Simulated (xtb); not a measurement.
**C4H5B2F (nido-2,3,4,5-C4B2H6 (F for H, site a on C)) at GFN2-xTB**

What is the vertical ionisation energy of C4H5B2F (nido-2,3,4,5-C4B2H6 (F for H, site a on C)) at GFN2-xTB? 

The results are computed with xtb 6.7.1.

10 further runs of the same task are left out: 10 set aside as unsound or not needed.

**1. Starting point**

The species is C4H5B2F (12 atoms), meant as a singlet with charge 0. Geometry: relaxed at GFN2-xTB.

Bond lengths: C1–C2 1.425 Å, C2–C4 1.405 Å, C3–C4 1.445 Å, C1–B5 1.730 Å, C3–B5 1.693 Å, C1–B6 1.530 Å, C3–B6 1.526 Å, C2–F8 1.341 Å, C1–H7 1.078 Å, C3–H9 1.078 Å, C4–H10 1.075 Å, B5–H11 1.156 Å, B6–H12 1.163 Å. Some angles: C1–C2–C4 110.5°, C1–C2–F8 125.0°, C4–C2–F8 123.9°, C2–C1–B5 67.3°, C2–C1–B6 109.5°, B5–C1–B6 69.5°, C2–C4–C3 107.9°, C4–C3–B5 66.3°, C4–C3–B6 110.5°, B5–C3–B6 70.6°.

**2. Energy and forces at GFN2-xTB**

File .CHRG:

```
0
```

File .UHF:

```
0
```

File struc.xyz:

```xyz
12
start
C     -0.84813000    -0.93521000    -0.06033000
C     -1.00247000     0.30865000     0.61786000
C      0.74061000     0.60001000    -0.86105000
C     -0.02890000     1.22650000     0.18982000
B      0.64685000    -0.32143000     0.55580000
B      0.17278000    -0.77741000    -1.18955000
H     -1.43960000    -1.77949000     0.25543000
F     -1.83052000     0.52373000     1.65055000
H      1.58097000     1.13364000    -1.27416000
H      0.12627000     2.20428000     0.60884000
H      1.32496000    -0.60627000     1.44808000
H      0.55717000    -1.57699000    -1.94128000
```

The run is started by

```sh
$ xtb struc.xyz --grad --json --parallel 1 > struc.out 2> xtb.err
```

Output (excerpt; [...] marks lines left out):

```text
* xtb version 6.7.1
[...]
          :  # basis functions                  33          :
[...]
          :  # electrons                        34          :
[...]
          :  Hamiltonian                  GFN2-xTB          :
[...]
          :  net charge                          0          :
          :  unpaired electrons                  0          :
[...]
   *** convergence criteria satisfied after 13 iterations ***
[...]
         ::                     SUMMARY                     ::
         :::::::::::::::::::::::::::::::::::::::::::::::::::::
         :: total energy             -18.260432588406 Eh    ::
         :: gradient norm              0.000671401411 Eh/a0 ::
         :: HOMO-LUMO gap              5.257084355406 eV    ::
         ::.................................................::
         :: SCC energy               -18.485104338126 Eh    ::
         :: -> isotropic ES            0.056865499697 Eh    ::
         :: -> anisotropic ES          0.001429807731 Eh    ::
         :: -> anisotropic XC          0.001966797008 Eh    ::
         :: -> dispersion             -0.007189813196 Eh    ::
         :: repulsion energy           0.224671749719 Eh    ::
         :: add. restraining           0.000000000000 Eh    ::
         :: total charge              -0.000000000000 e     ::
         :::::::::::::::::::::::::::::::::::::::::::::::::::::
[...]
        17        2.0000           -0.3799117             -10.3379 (HOMO)
        18                         -0.1867174              -5.0808 (LUMO)
[...]
     #   Z          covCN         q      C6AA      α(0)
     1   6 C        3.735    -0.143    23.359     6.897
     2   6 C        3.644     0.171    18.172     6.127
     3   6 C        3.763    -0.131    23.055     6.844
     4   6 C        3.795    -0.054    21.550     6.610
     5   5 B        5.169     0.245    18.712     6.970
     6   5 B        3.600     0.159    19.378     7.219
     7   1 H        0.926     0.040     2.454     2.450
     8   9 F        0.785    -0.224    11.483     4.003
     9   1 H        0.926     0.033     2.538     2.491
    10   1 H        0.926     0.048     2.350     2.397
    11   1 H        0.943    -0.062     4.405     3.281
    12   1 H        0.941    -0.081     4.924     3.469
[...]
     #   Z sym  total        # sym  WBO       # sym  WBO       # sym  WBO
 ---------------------------------------------------------------------------
     1   6 C    3.915 --     2 C    1.166     6 B    1.062     7 H    0.977
                             5 B    0.592
     2   6 C    3.865 --     4 C    1.244     1 C    1.166     8 F    0.960
                             5 B    0.413
     3   6 C    3.914 --     4 C    1.131     6 B    1.091     9 H    0.979
                             5 B    0.629
     4   6 C    3.961 --     2 C    1.244     3 C    1.131    10 H    0.971
                             5 B    0.485
     5   5 B    3.453 --    11 H    0.975     3 C    0.629     1 C    0.592
                             4 C    0.485     2 C    0.413     6 B    0.335
     6   5 B    3.535 --     3 C    1.091     1 C    1.062    12 H    0.976
                             5 B    0.335
     7   1 H    0.998 --     1 C    0.977
[...]
molecular dipole:
                 x           y           z       tot (Debye)
 q only:        0.614      -0.075      -0.271
   full:        0.480       0.292       0.226       1.541
molecular quadrupole (traceless):
[...]
          | TOTAL ENERGY              -18.260432588406 Eh   |
          | GRADIENT NORM               0.000671401411 Eh/α |
          | HOMO-LUMO GAP               5.257084355406 eV   |
           -------------------------------------------------
[...]
```

Standard error:

```text
normal termination of xtb
```

Run time: 0.039 s. Hardware: 1 thread of Intel Xeon Platinum 8559C (Emerald Rapids), shared host.

**3. The doublet cation**

File struc.xyz:

```xyz
12
nido-2,3,4,5-C4B2H6 (F for H, site a on C)
C     -0.848130    -0.935210    -0.060330
C     -1.002470     0.308650     0.617860
C      0.740610     0.600010    -0.861050
C     -0.028900     1.226500     0.189820
B      0.646850    -0.321430     0.555800
B      0.172780    -0.777410    -1.189550
H     -1.439600    -1.779490     0.255430
F     -1.830520     0.523730     1.650550
H      1.580970     1.133640    -1.274160
H      0.126270     2.204280     0.608840
H      1.324960    -0.606270     1.448080
H      0.557170    -1.576990    -1.941280
```

The run is started by

```sh
$ xtb struc.xyz -c 1 --uhf 1 --json --grad > struc.out 2> xtb.err
```

Output (excerpt; [...] marks lines left out):

```text
* xtb version 6.7.1
[...]
          :  # basis functions                  33          :
[...]
          :  # electrons                        33          :
[...]
          :  Hamiltonian                  GFN2-xTB          :
[...]
          :  net charge                          1          :
          :  unpaired electrons                  1          :
[...]
   *** convergence criteria satisfied after 15 iterations ***
[...]
         ::                     SUMMARY                     ::
         :::::::::::::::::::::::::::::::::::::::::::::::::::::
         :: total energy             -17.757859478108 Eh    ::
         :: gradient norm              0.081190482787 Eh/a0 ::
         :: HOMO-LUMO gap              5.417826345465 eV    ::
         ::.................................................::
         :: SCC energy               -17.982531227828 Eh    ::
         :: -> isotropic ES            0.146298331834 Eh    ::
         :: -> anisotropic ES         -0.006557825854 Eh    ::
         :: -> anisotropic XC          0.002736142751 Eh    ::
         :: -> dispersion             -0.005982922900 Eh    ::
         :: repulsion energy           0.224671749719 Eh    ::
         :: add. restraining           0.000000000000 Eh    ::
         :: total charge               1.000000000604 e     ::
         :::::::::::::::::::::::::::::::::::::::::::::::::::::
[...]
        17        1.0000           -0.6249227             -17.0050 (HOMO)
        18                         -0.4258212             -11.5872 (LUMO)
[...]
molecular dipole:
                 x           y           z       tot (Debye)
 q only:        0.714      -0.225      -0.360
   full:        0.454       0.188      -0.124       1.287
molecular quadrupole (traceless):
[...]
          | TOTAL ENERGY              -17.757859478108 Eh   |
          | GRADIENT NORM               0.081190482787 Eh/α |
          | HOMO-LUMO GAP               5.417826345465 eV   |
           -------------------------------------------------
[...]
```

Standard error:

```text
normal termination of xtb
```

Wall time 0.039 s (1 thread of Intel Xeon Platinum 8559C (Emerald Rapids), shared host).

**4. Results**

At GFN2-xTB:

```
                                          quantity          value
                     singlet C4H5B2F: total energy   -18.26043 Eh
                    singlet C4H5B2F: dipole moment         1.54 D
                      singlet C4H5B2F: HOMO energy      -10.34 eV
                      singlet C4H5B2F: LUMO energy       -5.08 eV
                    singlet C4H5B2F: HOMO–LUMO gap        5.26 eV
                singlet C4H5B2F: dispersion energy  -18.88 kJ/mol
         singlet C4H5B2F: largest force on an atom     0.020 eV/Å
   singlet C4H5B2F: mean polarisability (D4 model)     58.8 bohr³
                      doublet cation: total energy   -17.75786 Eh
       doublet cation: HOMO energy (partly filled)      -17.00 eV
                       doublet cation: LUMO energy      -11.59 eV
                 doublet cation: dispersion energy  -15.71 kJ/mol
          doublet cation: largest force on an atom     2.217 eV/Å
    doublet cation: mean polarisability (D4 model)     53.9 bohr³
vertical ionisation energy (to the doublet cation)      13.676 eV
```

**Reading.** The vertical ionisation energy comes to 13.68 eV (315 kcal/mol). xTB total energies overstate such differences by several eV unless an empirical shift is taken off; none is applied here.
